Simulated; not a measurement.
**BaTe2: a single-point run**

Wanted: a converged single-point run for BaTe2, and a check of what comes out. The structure is shown as the input types it.

Method: density functional or hybrid calculation with the settings of its input, plane waves (as first typed).

1 further run of the same task is left out (for a known fault of the program).

## (1) The system as given

It takes space group I4/mcm (No. 140, tetragonal). Conventional cell: a = 7.252 Å, b = 7.252 Å, c = 9.023 Å, α = 90.00°, β = 90.00°, γ = 90.00°. Ba (site symmetry 422) is surrounded by 8 Te at 3.61 Å. Around Te (site symmetry m2m) lie 1 Te at 2.79 Å and 4 Ba at 3.61 Å.

Coordinates:

```
Ba Te
1.0
    -3.62608    3.62608    4.51159
     3.62608   -3.62608    4.51159
     3.62608    3.62608   -4.51159
Ba Te
2 4
Direct
  0.75000 0.75000 0.00000
  0.25000 0.25000 0.00000
  0.36381 0.86381 0.22762
  0.86381 0.63619 0.50000
  0.63619 0.13619 0.77238
  0.13619 0.36381 0.50000
```

## (2) Input and run

input.yaml reads:

```yaml
crystal:
  lattice:
    - [-3.6260751863, 3.6260751863, 4.5115944076]
    - [3.6260751863, -3.6260751863, 4.5115944076]
    - [3.6260751863, 3.6260751863, -4.5115944076]
  atoms:
    - { symbol: Ba, position: [0.75, 0.75, 0.0] }
    - { symbol: Ba, position: [0.25, 0.25, 0.0] }
    - { symbol: Te, position: [0.3638116044, 0.8638116044, 0.2276232087] }
    - { symbol: Te, position: [0.8638116044, 0.6361883956, 0.5] }
    - { symbol: Te, position: [0.6361883956, 0.1361883956, 0.7723767913] }
    - { symbol: Te, position: [0.1361883956, 0.3638116044, 0.5] }
kpoints:
  mp_grid: { grid: [4, 4, 4] }
hamiltonian:
  xc: pbe
scf:
  occupations: { method: fixed }
  n_extra_bands: 5
  max_iter: 87
output:
  forces: true
  stress: true
  eigenvalues: true
basis:
  ecutwfc: 160
```

The run is started by

```sh
$ dft run input.yaml --threads 4 --pin off --max-ram 4608MiB --backend cpu --events-out ev --progress --plain --runs-dir out
```

Q: Will this input give a usable result? If not, why, and what should change?

This run ends as converged, with warnings (cutoff below recommended). Its log warns: «basis.ecutwfc = 160 eV is below the records' recommended 420 eV ...»

In the input, basis.ecutwfc is 160. The basis cutoff is far too low: the plane waves can't represent the orbitals near the cores. The potentials' recommended cutoff is 420 eV.

Run again and compare: delete basis.ecutwfc (the default then holds).

Cost: of two timed runs behind this (inputs of 6 atoms), the shorter needed 3.4 s of wall time and the longer 9.4 s, on 4 threads of Intel Xeon at 2.5 GHz (Skylake/Cascade Lake). Of these: PBE single point, 9.4 s. The hosts were shared, so the times are rough. The program was a development build.
